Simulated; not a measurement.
# CrB4Pb: from a guess to a relaxed structure, part 2 of 3

Where does this trial cell of CrB4Pb go when cell and atoms are let free?

DFT PBE, scalar-relativistic, plane waves, PAW. The steps go on from the part before.

### 3 Coarse relaxation

input.yaml reads:

```yaml
crystal:
  lattice:
    - [3.04663934, 0.0, 0.0]
    - [-1.52331967, 2.63846707, 0.0]
    - [0.0, 0.0, 6.41049378]
  atoms:
    - { symbol: Cr, position: [0.0, 0.0, 0.0], spin: 3.0 }
    - { symbol: B, position: [0.33333333, 0.66666667, 0.75470548] }
    - { symbol: B, position: [0.66666667, 0.33333333, 0.75470548] }
    - { symbol: B, position: [0.33333333, 0.66666667, 0.24529452] }
    - { symbol: B, position: [0.66666667, 0.33333333, 0.24529452] }
    - { symbol: Pb, position: [0.0, 0.0, 0.5] }
basis:
  ecutwfc: 420
kpoints:
  mp_grid: { grid: [6, 6, 4] }
hamiltonian:
  xc: pbe
scf:
  occupations: { method: gaussian, width: 0.1 }
  lower_state_search: "off"
output:
  forces: true
  stress: true
  eigenvalues: true
  populations: true
magnetization:
  spin_polarized: true
relax:
  adjacent_minimum: "off"
  f_tol: 0.04
  max_steps: 70
  cell: { stress_tol: 0.4 }
```

Started as:

```
dft run input.yaml --threads 1 --pin off --max-ram 2560MiB --backend cpu --events-out ev --progress --plain --runs-dir out
```

Output:

```text
Warning: RAYON_NUM_THREADS=1 ignored (pool sized by the plan → 1); use --threads N
Engine: dft, x86_64-unknown-linux-gnu
Pseudopotentials: kind: paw
Pseudopotential: Cr, paw, valence charge 14, recommended cutoff 420 eV (normal), Cr.paw
Pseudopotential: B, paw, valence charge 3, recommended cutoff 420 eV (normal), B.paw
Pseudopotential: Pb, paw, valence charge 14, recommended cutoff 420 eV (normal), Pb.paw
Functional definition: PBE
  parameter kappa = 0.804
  parameter beta = 0.06672455060314922
  exchange = pbe_x(kappa = kappa, mu = beta*pi^2/3)
  correlation = pbe_c(beta = beta)
Crystal: 6 atoms, lattice volume = 51.530 Å³
Basis set: ecut = 420 eV, 993 PW (Γ), exchange–correlation on 48×48×90 points (8 copies of the dense FFT grid, shifted against one another)
Bands: 28, of which v1, the nominal top of the filled ones, is band 20 counted from 1 (19 counted from 0)
Symmetry: 24 space group operations
Space group: P6/mmm (ITA 191), of the structure as read, at distance tolerance 3.7e-5 Å
Magnetic group: BNS 191.233 (UNI 1463), of the structure as read, at distance tolerance 3.7e-5 Å
k-points: 21 of 144
Non-local potential: Cr, projectors of the file, l = 0: 3, l = 1: 2, l = 2: 3, l = 3: 1
Non-local potential: B, projectors of the file, l = 0: 2, l = 1: 2, l = 2: 1
Non-local potential: Pb, projectors of the file, l = 0: 2, l = 1: 2, l = 2: 2, l = 3: 2
PAW form: soft (Blöchl's): semilocal exchange-correlation on the pseudo side does not see the compensation charge
PAW one-centre angular grid: Cr, 590 points (default); XC on 64 Gauss nodes
PAW one-centre angular grid: B, 110 points (default); XC on 64 Gauss nodes
PAW one-centre angular grid: Pb, 590 points (default); XC on 64 Gauss nodes
Initial density: superposition of atomic densities (chi_scale 0.1, normalization cell)
Starting moments: Σ|m| = 3 μB on 1 of 6 sites
Initial wavefunctions: pseudopotential atomic-orbital guess
Functional: x = pbe(κ = 0.804, μ = 0.2195149727645171), c = pbe(β = 0.06672455060314922)
SCF iter   1: F=—  HF=-15909.942845 eV  |F-HF|=—  |Δ(HF+E_count)|=         —  Δρ=2.10e-1 (↑2.10e-1 ↓7.44e-2)  dr2=5.84e1  dr2_m=2.98e0  M=0.977 μB ∫|m|=1.146 μB  β_m=0.30  ethr=3.10e-3  ⟨swp⟩=6.8  Hψ=5658  notcnv=0
preconditioner: auto → Kerker (q_TF=auto, 2.616 Å⁻¹)  [metal: Δε(μ)=0.051 eV  Ē_g=13.779 eV  σ=0.100 eV  W_gap=0.27  n_scr=22 (ndim 8)  ℏωp=29.3 eV  f_vac=0.000  D(μ)=1.96/eV (n_scr^D=22)]
spin=Collinear: Kerker preconditioning applied to the charge; magnetization (m = ρ↑ − ρ↓) channel mixes plain (no charge-response kernel on spin).
SCF iter   2: F=—  HF=-15903.486684 eV  |F-HF|=—  |Δ(HF+E_count)|=    6.46e0  Δρ=5.03e-2 (↑5.03e-2 ↓4.12e-2)  dr2=7.06e0  dr2_m=4.71e-2  M=2.665 μB ∫|m|=2.801 μB  β_m=0.30  ethr=3.10e-3  ⟨swp⟩=4.0  Hψ=3053  notcnv=0  defer=107
SCF iter   3: F=—  HF=-15902.596660 eV  |F-HF|=—  |Δ(HF+E_count)|=   8.90e-1  Δρ=3.10e-2 (↑3.10e-2 ↓2.93e-2)  dr2=3.25e0  dr2_m=6.53e-2  M=2.446 μB ∫|m|=2.580 μB  β_m=0.30  ethr=3.10e-3  ⟨swp⟩=2.8  Hψ=2389  notcnv=0  defer=98
SCF iter   4: F=—  HF=-15901.590110 eV  |F-HF|=—  |Δ(HF+E_count)|=    1.01e0  Δρ=1.87e-2 (↑8.25e-3 ↓1.87e-2)  dr2=4.36e-1  dr2_m=6.33e-2  M=2.388 μB ∫|m|=2.549 μB  β_m=0.30  ethr=3.10e-3  ⟨swp⟩=3.5  Hψ=2289  notcnv=0  defer=95
Mixer restart at iter 4: flushing history
spin-set hold released at iteration 4 (the charge has settled, or the pull on large starting moments outlasts its swing): the magnetisation degrees of freedom join the quasi-Newton model from the next iteration; the mixer history was flushed
SCF iter   5: F=—  HF=-15901.572344 eV  |F-HF|=—  |Δ(HF+E_count)|=   1.78e-2  Δρ=1.40e-2 (↑1.30e-2 ↓1.40e-2)  dr2=1.18e-1  dr2_m=7.63e-2  M=2.284 μB ∫|m|=2.449 μB  β_m=0.65  ethr=1.09e-3  ⟨swp⟩=2.1  Hψ=1561  notcnv=0  defer=95
SCF iter   6: F=—  HF=-15901.598850 eV  |F-HF|=—  |Δ(HF+E_count)|=   2.65e-2  Δρ=1.40e-2 (↑6.37e-3 ↓1.40e-2)  dr2=3.79e-1  dr2_m=1.01e-2  M=2.147 μB ∫|m|=2.323 μB  β_m=0.61  ethr=2.94e-4  ⟨swp⟩=2.5  Hψ=2185  notcnv=0  defer=95
SCF iter   7: F=—  HF=-15901.599873 eV  |F-HF|=—  |Δ(HF+E_count)|=   1.02e-3  Δρ=1.73e-2 (↑1.73e-2 ↓3.39e-3)  dr2=1.79e-1  dr2_m=4.46e-2  M=1.791 μB ∫|m|=1.970 μB  β_m=0.67  ethr=2.94e-4  ⟨swp⟩=2.5  Hψ=1671  notcnv=0  defer=95
SCF iter   8: F=—  HF=-15901.602821 eV  |F-HF|=—  |Δ(HF+E_count)|=   2.95e-3  Δρ=6.60e-3 (↑6.60e-3 ↓2.24e-3)  dr2=1.18e-2  dr2_m=8.15e-3  M=1.634 μB ∫|m|=1.797 μB  β_m=0.69  ethr=2.94e-4  ⟨swp⟩=1.9  Hψ=1542  notcnv=0  defer=97
SCF iter   9: F=—  HF=-15901.604615 eV  |F-HF|=—  |Δ(HF+E_count)|=   1.79e-3  Δρ=2.01e-3 (↑1.73e-3 ↓2.01e-3)  dr2=1.26e-3  dr2_m=1.44e-3  M=1.521 μB ∫|m|=1.665 μB  β_m=0.74  ethr=2.96e-5  ⟨swp⟩=2.1  Hψ=2073  notcnv=0  defer=97
SCF iter  10: F=—  HF=-15901.605390 eV  |F-HF|=—  |Δ(HF+E_count)|=   7.76e-4  Δρ=1.52e-3 (↑1.52e-3 ↓7.35e-4)  dr2=1.95e-3  dr2_m=4.49e-4  M=1.459 μB ∫|m|=1.589 μB  β_m=0.87  ethr=3.14e-6  ⟨swp⟩=2.3  Hψ=1637  notcnv=0  defer=97
SCF iter  11: F=—  HF=-15901.605578 eV  |F-HF|=—  |Δ(HF+E_count)|=   1.87e-4  Δρ=8.13e-4 (↑8.13e-4 ↓1.96e-4)  dr2=3.33e-4  dr2_m=9.97e-5  M=1.446 μB ∫|m|=1.570 μB  β_m=0.94  ethr=3.14e-6  ⟨swp⟩=2.2  Hψ=1425  notcnv=0  defer=97
SCF iter  12: F=—  HF=-15901.605583 eV  |F-HF|=—  |Δ(HF+E_count)|=   5.75e-6  Δρ=1.04e-4 (↑1.04e-4 ↓5.31e-5)  dr2=2.51e-6  dr2_m=2.55e-6  M=1.436 μB ∫|m|=1.559 μB  β_m=0.97  ethr=8.33e-7  ⟨swp⟩=1.9  Hψ=1370  notcnv=0  defer=97
SCF iter  13: F=—  HF=-15901.605587 eV  |F-HF|=—  |Δ(HF+E_count)|=   4.02e-6  Δρ=4.63e-5 (↑2.80e-5 ↓4.63e-5)  dr2=1.42e-6  dr2_m=4.24e-7  M=1.434 μB ∫|m|=1.557 μB  β_m=0.98  ethr=6.28e-9  ⟨swp⟩=2.9  Hψ=2142  notcnv=0  defer=97
iter 14 did not close the SCF: its close was put off for a magnetic moment that had not settled (scf_convergence_deferred on its scf_iter line)
SCF iter  14: F=-15901.605588 eV  HF=-15901.605588 eV  |F-HF|=1.04e-8  |Δ(HF+E_count)|=   4.72e-7  Δρ=1.55e-5 (↑1.55e-5 ↓1.38e-5)  dr2=3.89e-8  dr2_m=8.66e-8  M=1.435 μB ∫|m|=1.558 μB  β_m=0.99  ethr=2.50e-10  ⟨swp⟩=11.2  Hψ=6877  notcnv=0
iter 15 did not close the SCF: its close was put off for a magnetic moment that had not settled (scf_convergence_deferred on its scf_iter line)
SCF iter  15: F=-15901.605588 eV  HF=-15901.605588 eV  |F-HF|=3.57e-8  |Δ(HF+E_count)|=   9.73e-8  Δρ=7.88e-6 (↑7.88e-6 ↓1.80e-6)  dr2=4.03e-8  dr2_m=8.57e-9  M=1.435 μB ∫|m|=1.558 μB  β_m=0.99  ethr=9.73e-11  ⟨swp⟩=2.5  Hψ=3659  notcnv=0
SCF iter  16: F=-15901.605588 eV  HF=-15901.605588 eV  |F-HF|=1.67e-10  |Δ(HF+E_count)|=   1.13e-9  Δρ=6.28e-7 (↑5.87e-7 ↓6.28e-7)  dr2=2.94e-10  dr2_m=1.20e-10  M=1.435 μB ∫|m|=1.558 μB  ethr=9.73e-11  ⟨swp⟩=2.1  Hψ=3336  notcnv=0
SCF 1 converged in 16 iterations: F = -15901.605588 eV  dr2 = 2.94e-10
relax step   1: F+E_penalty+E_count = -15901.60558804 eV  Δ(F+E_penalty+E_count) = +0.000e0 eV  max|allowed force component| = 3.735e0 eV/Å  Δτ_max = 0.0000 Å  P = +52.722 GPa  Ω = 51.530 Å³  (16 SCF iters, dr2 threshold 1.00e-7 eV, accepted)
[... from here on, the SCF cycles and remarks between the steps are left out ...]
relax step   2: F+E_penalty+E_count = -15904.00961156 eV  Δ(F+E_penalty+E_count) = -2.404e0 eV  max|allowed force component| = 2.382e0 eV/Å  Δτ_max = 0.0924 Å  P = +26.354 GPa  Ω = 55.473 Å³  energy of the carried Pulay correction = -5.559e-3 eV  (11 SCF iters, dr2 threshold 6.00e-7 eV, accepted)
relax step   3: F+E_penalty+E_count = -15905.53309681 eV  Δ(F+E_penalty+E_count) = -1.523e0 eV  max|allowed force component| = 1.228e0 eV/Å  Δτ_max = 0.1199 Å  P = +12.581 GPa  Ω = 58.781 Å³  energy of the carried Pulay correction = -9.918e-3 eV  (11 SCF iters, dr2 threshold 6.00e-7 eV, accepted)
relax step   4: F+E_penalty+E_count = -15906.16485668 eV  Δ(F+E_penalty+E_count) = -6.318e-1 eV  max|allowed force component| = 3.392e-2 eV/Å  Δτ_max = 0.1638 Å  P = +5.481 GPa  Ω = 61.348 Å³  energy of the carried Pulay correction = -1.313e-2 eV  (10 SCF iters, dr2 threshold 6.00e-7 eV, accepted)
relax step   5: F+E_penalty+E_count = -15906.31558681 eV  Δ(F+E_penalty+E_count) = -1.507e-1 eV  max|allowed force component| = 5.979e-2 eV/Å  Δτ_max = 0.0156 Å  P = -1.084 GPa  Ω = 64.057 Å³  energy of the carried Pulay correction = -1.636e-2 eV  (8 SCF iters, dr2 threshold 6.00e-7 eV, accepted)
relax step   6: F+E_penalty+E_count = -15906.36846996 eV  Δ(F+E_penalty+E_count) = -5.288e-2 eV  max|allowed force component| = 5.929e-2 eV/Å  Δτ_max = 0.0223 Å  P = -2.330 GPa  Ω = 64.975 Å³  energy of the carried Pulay correction = -1.742e-2 eV  (10 SCF iters, dr2 threshold 6.00e-7 eV, accepted)
relax step   7: F+E_penalty+E_count = -15906.39274987 eV  Δ(F+E_penalty+E_count) = -2.428e-2 eV  max|allowed force component| = 5.856e-2 eV/Å  Δτ_max = 0.0107 Å  P = -0.713 GPa  Ω = 64.406 Å³  energy of the carried Pulay correction = -1.677e-2 eV  (11 SCF iters, dr2 threshold 6.00e-7 eV, accepted)
relax step   8: F+E_penalty+E_count = -15906.36787655 eV  Δ(F+E_penalty+E_count) = +2.487e-2 eV  max|allowed force component| = 3.699e-1 eV/Å  Δτ_max = 0.0469 Å  P = +5.629 GPa  Ω = 63.298 Å³  energy of the carried Pulay correction = -1.547e-2 eV  (13 SCF iters, dr2 threshold 6.00e-7 eV, rejected (line search))
relax step   9: F+E_penalty+E_count = -15906.41737128 eV  Δ(F+E_penalty+E_count) = -2.462e-2 eV  max|allowed force component| = 3.421e-2 eV/Å  Δτ_max = 0.0106 Å  P = -1.566 GPa  Ω = 64.708 Å³  energy of the carried Pulay correction = -1.711e-2 eV  (16 SCF iters, accepted)
relax step  10: F+E_penalty+E_count = -15906.41469372 eV  Δ(F+E_penalty+E_count) = +2.678e-3 eV  max|allowed force component| = 7.768e-2 eV/Å  Δτ_max = 0.0113 Å  P = +2.184 GPa  Ω = 63.839 Å³  energy of the carried Pulay correction = -1.611e-2 eV  (12 SCF iters, dr2 threshold 6.00e-7 eV, rejected (line search))
relax step  11: F+E_penalty+E_count = -15906.42795451 eV  Δ(F+E_penalty+E_count) = -1.058e-2 eV  max|allowed force component| = 1.288e-2 eV/Å  Δτ_max = 0.0042 Å  P = +0.305 GPa  Ω = 64.207 Å³  energy of the carried Pulay correction = -1.653e-2 eV  (13 SCF iters, accepted)
relax step  12: F+E_penalty+E_count = -15906.42283165 eV  Δ(F+E_penalty+E_count) = +5.123e-3 eV  max|allowed force component| = 5.956e-3 eV/Å  Δτ_max = 0.0040 Å  P = -1.413 GPa  Ω = 64.862 Å³  energy of the carried Pulay correction = -1.729e-2 eV  (13 SCF iters, rejected (line search))
relax step  13: F+E_penalty+E_count = -15906.42795269 eV  Δ(F+E_penalty+E_count) = +1.811e-6 eV  max|allowed force component| = 5.437e-4 eV/Å  Δτ_max = 0.0007 Å  P = -0.040 GPa  Ω = 64.307 Å³  energy of the carried Pulay correction = -1.665e-2 eV  (12 SCF iters, accepted)
relax step  14: F+E_penalty+E_count = -15906.65638160 eV  Δ(F+E_penalty+E_count) = -2.284e-1 eV  max|allowed force component| = 2.251e-3 eV/Å  Δτ_max = 0.0000 Å  P = +3.540 GPa  Ω = 64.307 Å³  stress off target by 9.33e0 GPa  SCF on the basis re-selected at this cell (its energy is not comparable with the rows above)  (10 SCF iters)
relax step  15: F+E_penalty+E_count = -15906.67355873 eV  Δ(F+E_penalty+E_count) = -1.718e-2 eV  max|allowed force component| = 2.413e-3 eV/Å  Δτ_max = 0.0022 Å  P = +3.374 GPa  Ω = 64.499 Å³  energy of the carried Pulay correction = -1.807e-4 eV  (9 SCF iters, dr2 threshold 6.00e-7 eV, accepted)
relax step  16: F+E_penalty+E_count = -15906.69689222 eV  Δ(F+E_penalty+E_count) = -2.333e-2 eV  max|allowed force component| = 2.518e-2 eV/Å  Δτ_max = 0.0020 Å  P = +2.471 GPa  Ω = 64.982 Å³  energy of the carried Pulay correction = -6.987e-4 eV  (9 SCF iters, dr2 threshold 6.00e-7 eV, accepted)
relax step  17: F+E_penalty+E_count = -15906.72490409 eV  Δ(F+E_penalty+E_count) = -2.801e-2 eV  max|allowed force component| = 3.691e-2 eV/Å  Δτ_max = 0.0047 Å  P = +1.723 GPa  Ω = 65.556 Å³  energy of the carried Pulay correction = -1.334e-3 eV  (9 SCF iters, dr2 threshold 6.00e-7 eV, accepted)
relax step  18: F+E_penalty+E_count = -15906.75414880 eV  Δ(F+E_penalty+E_count) = -2.924e-2 eV  max|allowed force component| = 1.161e-2 eV/Å  Δτ_max = 0.0121 Å  P = +1.177 GPa  Ω = 66.358 Å³  energy of the carried Pulay correction = -2.285e-3 eV  (11 SCF iters, dr2 threshold 6.00e-7 eV, accepted)
relax step  19: F+E_penalty+E_count = -15906.76708759 eV  Δ(F+E_penalty+E_count) = -1.294e-2 eV  max|allowed force component| = 6.544e-3 eV/Å  Δτ_max = 0.0165 Å  P = -0.082 GPa  Ω = 67.727 Å³  energy of the carried Pulay correction = -4.170e-3 eV  (10 SCF iters, dr2 threshold 6.00e-7 eV, accepted)
relax step  20: F+E_penalty+E_count = -15906.77304642 eV  Δ(F+E_penalty+E_count) = -5.959e-3 eV  max|allowed force component| = 6.748e-3 eV/Å  Δτ_max = 0.0000 Å  P = -0.060 GPa  Ω = 67.727 Å³  stress off target by 1.10e-1 GPa  SCF on the basis re-selected at this cell (its energy is not comparable with the rows above)  (7 SCF iters)
basis re-selected at this cell: Δ(F+E_penalty+E_count) = -5.959e-3 eV, ΔP = +0.021 GPa vs the last step (what re-selecting the basis moved, of the pressure what is left beyond the Pulay correction that the steps carried, after the strain that the cell walked since its last selection, with what the two solves' SCF thresholds leave and, on support functions, any second-order correction that the steps lacked; it is no measure of the basis error at this ecutwfc). This SCF's stress stands 1.10e-1 GPa from its target on what of the cell is left free (relax.cell.stress_tol is 4.00e-1 GPa) and its largest allowed force component is 6.75e-3 eV/Å (relax.f_tol is 4.00e-2 eV/Å): within both
SCF converged after 7 iterations
Magnetization: 0.6057 μB (20.3028 up, 19.6972 down)
Absolute magnetization: 0.7280 μB (∫|ρ↑−ρ↓|, with the PAW one-centre terms)
Spin contamination: 0.0243 ħ² per cell (⟨S²⟩ above its minimum at these occupations)
Per-site moments (μB) at R_I (Å): [(0.5315279823774453, 0.9406375252257098), (-0.00684220408816081, 0.7163907345251314), (-0.006842204088160803, 0.7163907345251314), (-0.0068422040881608494, 0.7163907345251314), (-0.0068422040881607965, 0.7163907345251314), (0.02909912971488807, 1.240825150269115)]
Free energy (F): -15906.773046 eV
Harris-Foulkes:  -15906.773046 eV  (|F-HF|=4.33e-10)
Internal energy: -15906.762386 eV  (E = F + TS)
E sigma→0 (E₀):  -15906.767716 eV
Entropy (-TS):   -0.010660 eV (-1.777 meV/atom)
Fermi energy:    12.531656 eV
--- Per-component energies (eV) ---
  E_band       = -195.628225
  E_kinetic    = 825.387087
  E_local      = -3188.186664  (includes V_loc(G=0)·N_el)
  E_nonlocal   = 474.918440
  E_hartree    = 1369.988821
  E_xc         = -489.443892
  E_vxc        = -463.897600  (∫ρ·V_xc dr)
  E_paw        = -11914.493485  (= ΣΔE_a)
  E_vpaw       = -583.828884  (= ΣTr[D̂ρ^β])
  E_aug_tail   = 0.000455  (compensation charges beyond the density's cutoff)
  E_ewald      = -2984.933147
  E_smearing   = -0.010660  (= −TS)
  E_closure    = 0.000000  (closes the sum)
  Σ components = -15906.773046   (vs F -15906.773046, Δ=0.00e0)
--- Forces (eV/Å), atoms counted from 1 ---
  atom   1  Cr    -0.00000000    -0.00000000     0.00000000
  atom   2  B      0.00000000     0.00000000     0.00674766
  atom   3  B      0.00000000     0.00000000     0.00674766
  atom   4  B      0.00000000     0.00000000    -0.00674766
  atom   5  B     -0.00000000     0.00000000    -0.00674766
  atom   6  Pb     0.00000000     0.00000000     0.00000000
  max |Σ_I F_I| component: 9.25e-17 eV/Å
--- Stress (GPa, compression-positive) ---
       -0.110373       0.000000       0.000000
        0.000000      -0.110373      -0.000000
        0.000000      -0.000000       0.039710
  P = ⅓ Tr σ = -0.0603 GPa (-0.603 kbar)
--- Band table (eV; the first three rows and the last of 42) ---
  k-point 0 ↑: bands = ["-59.9855", "-31.4315", "-31.2380", "-31.2380", "-5.5590", "-5.3266", "-5.3266", "-4.7779", "-4.7779", "-0.9845", "0.4135", "0.9944", "6.7514", "7.9715", "9.6500", "9.6500", "11.3657", "11.3657", "11.6372", "12.7214", "12.7214", "14.3007", "14.5463", "14.5463", "19.1138", "19.1138", "19.1988", "21.5340"]
[... 3 lines left out ...]
--- Relaxed structure (18 steps of the walk, 15 accepted, 2 SCFs on fresh bases) ---
  F+E_penalty+E_count = -15906.77304642 eV   max|allowed force component| = 6.748e-3 eV/Å   (the final SCF, on the basis selected at the relaxed cell)
  cell:  # Å, volume = 67.7274 Å³
    - [3.00806097034937, 2.6067928512000673e-32, 0.0]
    - [-1.504030485174685, 2.605057216455023, 1.638363501806131e-17]
    - [0.0, 3.9806140345109006e-17, 8.64291831900717]
  atoms:
    - { symbol: Cr, position: [-5.9494373808554775e-33, 5.8294040197384407e-36, 1.2628319282489186e-18] }
    - { symbol: B, position: [0.3333333333333333, 0.6666666666666666, 0.829020629336049] }
    - { symbol: B, position: [0.6666666666666665, 0.3333333333333333, 0.829020629336049] }
    - { symbol: B, position: [0.3333333333333333, 0.6666666666666666, 0.17097937066395075] }
    - { symbol: B, position: [0.6666666666666665, 0.3333333333333333, 0.17097937066395075] }
    - { symbol: Pb, position: [2.311115933264683e-33, 1.5407439555097887e-33, 0.49999999999999994] }
--- Löwdin populations: 6 sites ---
  site symbol       q [e]    m [muB]
     0     Cr     13.1863     0.5790
     1      B      3.2915    -0.0076
     2      B      3.2915    -0.0076
     3      B      3.2915    -0.0076
     4      B      3.2915    -0.0076
     5     Pb     13.5080     0.0548
  spilling = 0.003491 (of n_electrons = 40.000000)
```

It took 4.3 min on 1 thread of AMD EPYC (Zen 3), shared host; peak memory 0.43 GiB.

The steps of the relaxation:

| step | energy from step 1 (eV/cell) | largest force component (eV/Å) | pressure (GPa) | volume (Å³) |
| --- | --- | --- | --- | --- |
| 1 | 0.0000 | 3.7352 | 52.72 | 51.53 |
| 2 | -2.4040 | 2.3825 | 26.35 | 55.47 |
| 3 | -3.9275 | 1.2283 | 12.58 | 58.78 |
| 4 | -4.5593 | 0.0339 | 5.48 | 61.35 |
| 5 | -4.7100 | 0.0598 | -1.08 | 64.06 |
| 6 | -4.7629 | 0.0593 | -2.33 | 64.98 |
| 7 | -4.7872 | 0.0586 | -0.71 | 64.41 |
| 8 | -4.7623 | 0.3699 | 5.63 | 63.30 |
| 9 | -4.8118 | 0.0342 | -1.57 | 64.71 |
| 10 | -4.8091 | 0.0777 | 2.18 | 63.84 |
| 11 | -4.8224 | 0.0129 | 0.31 | 64.21 |
| 12 | -4.8172 | 0.0060 | -1.41 | 64.86 |
| 13 | -4.8224 | 0.0005 | -0.04 | 64.31 |
| 14 | -5.0508 | 0.0023 | 3.54 | 64.31 |
| 15 | -5.0680 | 0.0024 | 3.37 | 64.50 |
| 16 | -5.0913 | 0.0252 | 2.47 | 64.98 |
| 17 | -5.1193 | 0.0369 | 1.72 | 65.56 |
| 18 | -5.1486 | 0.0116 | 1.18 | 66.36 |
| 19 | -5.1615 | 0.0065 | -0.08 | 67.73 |
| 20 | -5.1675 | 0.0067 | -0.06 | 67.73 |

Step 1 is the start. Steps 14, 20 each repeat the geometry before them on a plane-wave basis chosen anew, so the energy can jump there without any move. Steps 8, 10, 12 were tried and not accepted.

|  | before | after | change |
| --- | --- | --- | --- |
| a (Å) | 3.047 | 3.008 | -1.3 % |
| b (Å) | 3.047 | 3.008 | -1.3 % |
| c (Å) | 6.410 | 8.643 | +34.8 % |
| volume (Å³/atom) | 8.59 | 11.29 | +31.4 % |
| shortest distance (Å) | 1.759 | 1.737 | -1.3 % |
| space group (0.01 Å) | P6/mmm | P6/mmm | same |

The run keeps the 24 symmetry operations of the start, so it could not have lowered the symmetry.

By site:

```tsv
atom	moment in the atom's sphere (μB)	Löwdin electrons
Cr1	0.53	13.19
B2	-0.01	3.29
B3	-0.01	3.29
B4	-0.01	3.29
B5	-0.01	3.29
Pb6	0.03	13.51
```

[end of part 2 of 3]
